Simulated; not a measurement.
# A free layer of NiO2, part 4 of 4

Aim: for NiO2, relax the free sheet, then compute the sheet's bands, levels and charges.

DFT PBE+D3(BJ), scalar-relativistic, plane waves, PAW.

### 6 Bands, density of states and charges of the sheet

input.yaml reads:

```yaml
crystal:
  lattice:
    - [2.8109864626, 0.0, 0.0]
    - [-1.4054932313, 2.4343856863, 0.0]
    - [0.0, 0.0, 32.0]
  atoms:
    - { symbol: Ni, position: [0.0, 0.0, 0.5] }
    - { symbol: O, position: [0.3333333333, 0.6666666667, 0.5295511837] }
    - { symbol: O, position: [0.6666666667, 0.3333333333, 0.4704488163] }
  periodic: [true, true, false]
basis:
  ecutwfc: 420
kpoints:
  mp_grid: { grid: [12, 12, 1] }
  band_path:
    path:
      - [0, 0, 0]
      - [0.5, 0, 0]
      - [0.3333333333333, 0.3333333333333, 0]
      - [0, 0, 0]
    npoints: 16
hamiltonian:
  xc: pbe
  dispersion: d3bj
scf:
  occupations: { method: gaussian, width: 0.02 }
output:
  forces: true
  stress: true
  eigenvalues: true
  populations: true
  dos: { projected: true, de: 0.02, nscf_kmesh: { grid: [24, 24, 1] } }
  bader: true
  write_density: true
  write_potential: true
  elf: true
  volumetric_format: npy
```

The run is started by

```console
$ dft run input.yaml --threads 2 --pin off --max-ram 5120MiB --backend cpu --events-out ev --progress --plain --runs-dir out
```

Output:

```text
Warning: RAYON_NUM_THREADS=2 ignored (pool sized by the plan → 2); use --threads N
Engine: dft, x86_64-unknown-linux-gnu
Pseudopotentials: kind: paw
Pseudopotential: Ni, paw, valence charge 18, recommended cutoff 420 eV (normal), Ni.paw
Pseudopotential: O, paw, valence charge 6, recommended cutoff 420 eV (normal), O.paw
Functional definition: PBE
  parameter kappa = 0.804
  parameter beta = 0.06672455060314922
  exchange = pbe_x(kappa = kappa, mu = beta*pi^2/3)
  correlation = pbe_c(beta = beta)
Crystal: 3 atoms, lattice volume = 218.977 Å³
Basis set: ecut = 420 eV, 4319 PW (Γ), exchange–correlation on 40×40×432 points (8 copies of the dense FFT grid, shifted against one another)
Bands: 19, of which v1, the nominal top of the filled ones, is band 15 counted from 1 (14 counted from 0)
Symmetry: 12 space group operations
Space group: P-3m1 (ITA 164), of the structure as read, at distance tolerance 6.0e-5 Å
k-points: 19 of 144
Non-local potential: Ni, projectors of the file, l = 0: 3, l = 1: 2, l = 2: 3, l = 3: 1
Non-local potential: O, projectors of the file, l = 0: 2, l = 1: 2, l = 2: 1
PAW form: soft (Blöchl's): semilocal exchange-correlation on the pseudo side does not see the compensation charge
PAW one-centre angular grid: Ni, 590 points (default); XC on 64 Gauss nodes
PAW one-centre angular grid: O, 110 points (default); XC on 64 Gauss nodes
Initial density: superposition of atomic densities (neutral atoms: chi_scale 0, normalization atom), corrected by the library's trained network
Initial wavefunctions: pseudopotential atomic-orbital guess
Functional: x = pbe(κ = 0.804, μ = 0.2195149727645171), c = pbe(β = 0.06672455060314922)
SCF iter   1: F=—  HF=-6972.076757 eV  |F-HF|=—  |Δ(HF+E_count)|=         —  Δρ=4.43e-3  dr2=2.26e-2  ethr=1.77e-3  ⟨swp⟩=11.7  Hψ=2730  notcnv=0
preconditioner: auto → Resta (q_TF=auto, 1.959 Å⁻¹)  ε∞=2.0  [insulator: Δε(μ)=1.362 eV  Ē_g=11.845 eV  σ=0.020 eV  W_gap=1.00  n_scr=18 (ndim 8)  ℏωp=11.8 eV  f_vac=0.849  D(μ)=0.00/eV (n_scr^D=0)  ε∞_Penn≈2.0  vacuum switching on, ρ_ref=1.0e-2 e/Å³]
SCF iter   2: F=—  HF=-6972.083627 eV  |F-HF|=—  |Δ(HF+E_count)|=   6.87e-3  Δρ=8.03e-3  dr2=1.03e-1  ethr=7.53e-5  ⟨swp⟩=5.3  Hψ=1210  notcnv=0
SCF iter   3: F=—  HF=-6972.074258 eV  |F-HF|=—  |Δ(HF+E_count)|=   9.37e-3  Δρ=3.26e-3  dr2=1.62e-2  ethr=7.53e-5  ⟨swp⟩=3.5  Hψ=798  notcnv=0
SCF iter   4: F=—  HF=-6972.072693 eV  |F-HF|=—  |Δ(HF+E_count)|=   1.56e-3  Δρ=7.85e-4  dr2=7.97e-4  ethr=5.41e-5  ⟨swp⟩=3.3  Hψ=652  notcnv=0
SCF iter   5: F=—  HF=-6972.072716 eV  |F-HF|=—  |Δ(HF+E_count)|=   2.35e-5  Δρ=9.95e-5  dr2=1.18e-5  ethr=2.66e-6  ⟨swp⟩=5.5  Hψ=891  notcnv=0
SCF iter   6: F=—  HF=-6972.072786 eV  |F-HF|=—  |Δ(HF+E_count)|=   6.95e-5  Δρ=3.24e-5  dr2=1.23e-6  ethr=3.95e-8  ⟨swp⟩=3.4  Hψ=933  notcnv=0
SCF iter   7: F=—  HF=-6972.072787 eV  |F-HF|=—  |Δ(HF+E_count)|=   1.22e-6  Δρ=2.64e-5  dr2=1.08e-6  ethr=4.11e-9  ⟨swp⟩=3.4  Hψ=869  notcnv=0
SCF iter   8: F=—  HF=-6972.072787 eV  |F-HF|=—  |Δ(HF+E_count)|=   8.67e-8  Δρ=1.38e-5  dr2=2.78e-7  ethr=3.59e-9  ⟨swp⟩=1.1  Hψ=383  notcnv=0
SCF iter   9: F=-6972.072787 eV  HF=-6972.072787 eV  |F-HF|=1.36e-10  |Δ(HF+E_count)|=   1.88e-8  Δρ=8.73e-7  dr2=9.73e-10  ethr=3.33e-10  ⟨swp⟩=19.7  Hψ=3756  notcnv=0
SCF 1 converged in 9 iterations: F = -6972.072787 eV  dr2 = 9.73e-10
NSCF: frozen V_eff on 49 k-points
NSCF: frozen V_eff on 61 k-points
WARN: The output density's exchange-correlation potential varies sharply where the density is thin. Do not read a vacuum level from v_tot or v_xc, or from such a field of the output density. On a cell that repeats whose density bears no net charge and no dipole along the vacuum's axis use v_es (v_loc + v_h of the components); under efield.dipole_correction with no amplitude use v_es + v_field, which holds any external_charges[].barrier, or the levels of the report's work_function block, which leave it out; under a non-zero efield.amplitude the vacuum is tilted and has no level; on a cell that repeats and bears such a dipole with no correction it is tilted too, and efield.dipole_correction with no amplitude gives each side of its ramp a level where efield: is served; in a cell that repeats whose density bears a net charge (total_charge, or a fill off its count) it is curved and has none; of a slab under crystal.periodic whose density bears no net charge use v_es, which has a level on each side, short of where the two are joined; of another it falls or rises all the way out and has none; of a slab beside external_charges read slab_vacuum_level instead, which it has where they leave it neutral. The grid or the basis barely resolves most such structure, and the values can differ between equally converged runs; as a rule a tighter scf.convergence.dr2_threshold does not remove it. Where the density itself ripples (under the LDA too) a higher basis.ecutwfc lessens it. The files hold the spikes' plane waves up to the density's cutoff. Files: v_tot_of_output_density and the like, and their columns of v_z.tsv (output.write_potential); v_xc_of_output_density and the like, and their columns of v_comp_z.tsv (output.write_potential_components). Measured: with its Gaussian average of σ = 0.25 Å subtracted twice, the exchange-correlation potential is over 0.1 eV at 20 of the grid points where the equally averaged density (valence and model cores) is under 1e-3 e/Å³, and 0.214 eV at the most among them, at an averaged density of 1.4e-6 e/Å³. The input density's (outcome.potential() and, of a run that writes arrays, v_tot and v_xc) is over 0.1 eV, so measured, at 52 points of its own thin density, 0.576 eV at the most. See output.write_potential in the manual, Limitations
SCF converged after 9 iterations
Free energy (F): -6972.072787 eV
Harris-Foulkes:  -6972.072787 eV  (|F-HF|=1.36e-10)
Internal energy: -6972.072787 eV  (E = F + TS)
E sigma→0 (E₀):  -6972.072787 eV
Fermi energy:    -7.454003 eV
--- Per-component energies (eV) ---
  E_band       = -959.124771
  E_kinetic    = 623.114387
  E_local      = -89812.771130  (includes V_loc(G=0)·N_el)
  E_nonlocal   = 722.027364
  E_hartree    = 44189.801279
  E_xc         = -230.859814
  E_vxc        = -295.651055  (∫ρ·V_xc dr)
  E_paw        = -1934.113954  (= ΣΔE_a)
  E_vpaw       = -575.452129  (= ΣTr[D̂ρ^β])
  E_aug_tail   = 0.004815  (compensation charges beyond the density's cutoff)
  E_ewald      = 39471.036480
  E_disp       = -0.312214  (pairwise vdW)
  E_smearing   = -0.000000  (= −TS)
  E_closure    = -0.000000  (closes the sum)
  Σ components = -6972.072787   (vs F -6972.072787, Δ=0.00e0)
--- Forces (eV/Å), atoms counted from 1 ---
  atom   1  Ni     0.00000000     0.00000000     0.00000000
  atom   2  O      0.00000000     0.00000000     0.00050445
  atom   3  O      0.00000000    -0.00000000    -0.00050445
  max |Σ_I F_I| component: 1.85e-17 eV/Å
--- 2D stress c σ (N/m, compression-positive) ---
        0.001397       0.000000       0.000000
        0.000000       0.001397       0.000000
        0.000000       0.000000       0.000000
  P = ½ c Tr σ = 0.0014 N/m
--- Band table (eV; the first three rows and the last of 19) ---
  k-point 0: bands = ["-112.1262", "-72.5585", "-72.5585", "-72.2813", "-27.4186", "-25.1406", "-13.3531", "-13.3531", "-13.2979", "-10.0337", "-10.0337", "-9.3079", "-9.0036", "-9.0036", "-8.1973", "-5.6962", "-5.6962", "-0.8263", "-0.3460"]
  k-point 1: bands = ["-112.1259", "-72.5617", "-72.5593", "-72.2808", "-27.3295", "-25.1438", "-13.4093", "-13.2965", "-13.2051", "-10.3193", "-10.2240", "-9.1899", "-9.1101", "-8.8711", "-8.1299", "-5.9257", "-5.7481", "-0.5970", "-0.1778"]
  k-point 2: bands = ["-112.1251", "-72.5705", "-72.5614", "-72.2796", "-27.0759", "-25.1563", "-13.5210", "-13.1409", "-12.9493", "-11.0825", "-10.5709", "-9.3228", "-8.8117", "-8.7129", "-8.1321", "-6.4474", "-5.8538", "0.0229", "0.3175"]
  k-point 18: bands = ["-112.1214", "-72.5919", "-72.5919", "-72.2735", "-25.4393", "-25.4393", "-13.4426", "-13.4426", "-12.9265", "-11.2930", "-11.2930", "-10.7109", "-9.7241", "-8.7179", "-8.7179", "-6.4414", "-6.4414", "6.3671", "6.3805"]
--- Löwdin populations: 3 sites ---
  site symbol       q [e]
     0     Ni     16.7319
     1      O      6.5753
     2      O      6.5753
  spilling = 0.003914 (of n_electrons = 30.000000)
--- Bader charges: 3 sites ---
  site symbol  charge [e]  shift [e]
     0     Ni      1.4343     0.0167
     1      O     -0.7171     0.0084
     2      O     -0.7171     0.0084
  estimated error of the sums over rays = 4.8e-4 e
```

Wall time 26 s (2 threads of Intel Xeon Platinum 8488C (Sapphire Rapids), shared host); peak memory 0.51 GiB.

This gives gap 1.31 eV; ionisation potential 8.11 eV; electron affinity 6.79 eV.

Plane-averaged electrostatic potential energy of an electron across the slab, counted from the valence-band top:

z (Å), V (eV) and a bar:
```
     9.19       8.11 ##############################
     9.48       8.11 ##############################
     9.78       8.11 ##############################
    10.07       8.11 ##############################
    10.37       8.11 ##############################
    10.67       8.11 ##############################
    10.96       8.11 ##############################
    11.26       8.11 ##############################
    11.56       8.11 ##############################
    11.85       8.11 ##############################
    12.15       8.11 ##############################
    12.44       8.11 ##############################
    12.74       8.10 ##############################
    13.04       8.09 ##############################
    13.33       8.06 ##############################
    13.63       7.97 ##############################
    13.93       7.68 #############################
    14.22       6.85 ############################
    14.52       3.11 ########################
    14.81      -2.93 ################
    15.11      -7.18 ###########
    15.41     -10.71 #######
    15.70     -13.91 ###
    16.00     -16.11 
    16.30     -13.91 ###
    16.59     -10.71 #######
    16.89      -7.18 ###########
    17.19      -2.93 ################
    17.48       3.11 ########################
    17.78       6.85 ############################
    18.07       7.68 #############################
    18.37       7.97 ##############################
    18.67       8.06 ##############################
    18.96       8.09 ##############################
    19.26       8.10 ##############################
    19.56       8.11 ##############################
    19.85       8.11 ##############################
    20.15       8.11 ##############################
    20.44       8.11 ##############################
    20.74       8.11 ##############################
    21.04       8.11 ##############################
    21.33       8.11 ##############################
    21.63       8.11 ##############################
    21.93       8.11 ##############################
    22.22       8.11 ##############################
    22.52       8.11 ##############################
    22.81       8.11 ##############################
```

By site:

| atom | Löwdin electrons | Bader charge (e) | Bader volume (Å³) |
| --- | --- | --- | --- |
| Ni1 | 16.73 | +1.43 | 7.2 |
| O2 | 6.58 | -0.72 | 13.0 |
| O3 | 6.58 | -0.72 | 13.0 |

bands.tsv at the labelled points (eV, zero at the valence-band top; the bands nearest the gap):

| point | band 12 | band 13 | band 14 | band 15 | band 16 | band 17 | band 18 |
| --- | --- | --- | --- | --- | --- | --- | --- |
| Γ | -1.20 | -0.90 | -0.90 | -0.09 | 2.41 | 2.41 | 7.28 |
| M | -1.63 | -1.56 | -1.46 | -0.88 | 1.76 | 2.31 | 12.30 |
| K | -2.60 | -1.61 | -0.61 | -0.61 | 1.67 | 1.67 | 14.48 |
| Γ | -1.20 | -0.90 | -0.90 | -0.09 | 2.41 | 2.41 | 7.28 |

Highest filled and lowest empty level along the path:

```
distance (1/Å)  highest filled (eV)  lowest empty (eV)
          0.00                -0.09               2.41
          0.32                 0.00               1.94
          0.65                -0.22               1.31
          0.97                -0.60               1.55
          1.29                -0.88               1.76
          1.48                -0.75               1.76
          1.66                -0.55               1.74
          1.85                -0.50               1.70
          2.04                -0.61               1.67
          2.41                -0.29               1.66
          2.78                -0.24               1.49
          3.15                -0.01               1.85
          3.53                -0.09               2.41
```

Counts of states by energy window (eV from the valence-band top), total and by projection:

| from | to | total | Ni 3d | O 2p |
| --- | --- | --- | --- | --- |
| -6 | -5 | 2.73 | 1.05 | 1.57 |
| -5 | -4 | 2.84 | 1.00 | 1.68 |
| -4 | -3 | 2.89 | 1.18 | 1.58 |
| -3 | -2 | 1.52 | 0.66 | 0.83 |
| -2 | -1 | 3.59 | 2.20 | 1.31 |
| -1 | 0 | 4.05 | 1.90 | 2.09 |
| 0 | 1 | 0.01 | 0.01 | 0.01 |
| 1 | 2 | 2.74 | 1.20 | 1.45 |
| 2 | 3 | 1.26 | 0.51 | 0.75 |
| 3 | 4 | 0.00 | 0.00 | 0.00 |
| 4 | 5 | 0.00 | 0.00 | 0.00 |
| 5 | 6 | 0.00 | 0.00 | 0.00 |
| 6 | 7 | 0.00 | 0.00 | 0.00 |

A further 12 or so states lie below the table's range.

Density in a lattice plane of the grid's cell (edges 2.81 and 32.00 Å, at 0.000 of the third edge), which holds Ni.

Values in e/Å³, 12 rows by 6 columns:
```
 0.00  0.00  0.00  0.00  0.00  0.00
 0.00  0.00  0.00  0.00  0.00  0.00
 0.00  0.00  0.00  0.00  0.00  0.00
 0.00  0.00  0.00  0.00  0.00  0.00
 0.00  0.00  0.00  0.00  0.00  0.00
60.22 11.45  0.51  0.28  0.51 11.45
 0.00  0.00  0.00  0.00  0.00  0.00
 0.00  0.00  0.00  0.00  0.00  0.00
 0.00  0.00  0.00  0.00  0.00  0.00
 0.00  0.00  0.00  0.00  0.00  0.00
 0.00  0.00  0.00  0.00  0.00  0.00
 0.00  0.00  0.00  0.00  0.00  0.00
```
Columns run along the first of these edges and rows up along the second, over one cell in 6 and 12 even steps from the bottom left corner. Atoms in the plane (fractional): Ni at (0.00, 0.50).

ELF in the same plane.

Ten even steps from ' ' (0.00) to '@' (0.73):
```
            
            
            
            
            
            
            
            
    ==##==  
@@++......++
    ==##==  
            
            
            
            
            
            
            
            
            
```
Columns run along the first of these edges and rows up along the second, over one cell in 6 and 20 even steps from the bottom left corner. Atoms in the plane (fractional): Ni at (0.00, 0.50).

Both are smooth fields of the valence electrons: close to the nuclei they are not physical.

Outside the cores ELF peaks at 0.89 beside O, off the lines to its neighbours, 0.7 Å from O; 0.83 on the O–Ni line, 0.7 Å from O.

### 7 Summary of results

The summary covers parts 1 to 4.

```
                   quantity                                                                        value
        sheet: relaxed cell  a = 2.811 Å, b = 2.811 Å, c = 32.000 Å, α = 90.00°, β = 90.00°, γ = 120.00°
sheet: space group (0.01 Å)                                                              P-3m1 (No. 164)
                        gap                                                                      1.31 eV
       ionisation potential                                                                      8.11 eV
          electron affinity                                                                      6.79 eV
              Bader charges                                                          Ni +1.43, O -0.72 e
```

The sheet has a gap of 1.31 eV, indirect on the path, with the valence top between Γ and M and the conduction bottom between Γ and M. Of the projected weight, the top eV of the valence band is O 2p (52 %) and Ni 3d (47 %), and the lowest eV of the conduction band O 2p (55 %) and Ni 3d (43 %). 

The gaps are Kohn-Sham values of a semilocal functional, not quasiparticle or optical gaps. Such gaps usually fall short of the measured ones.
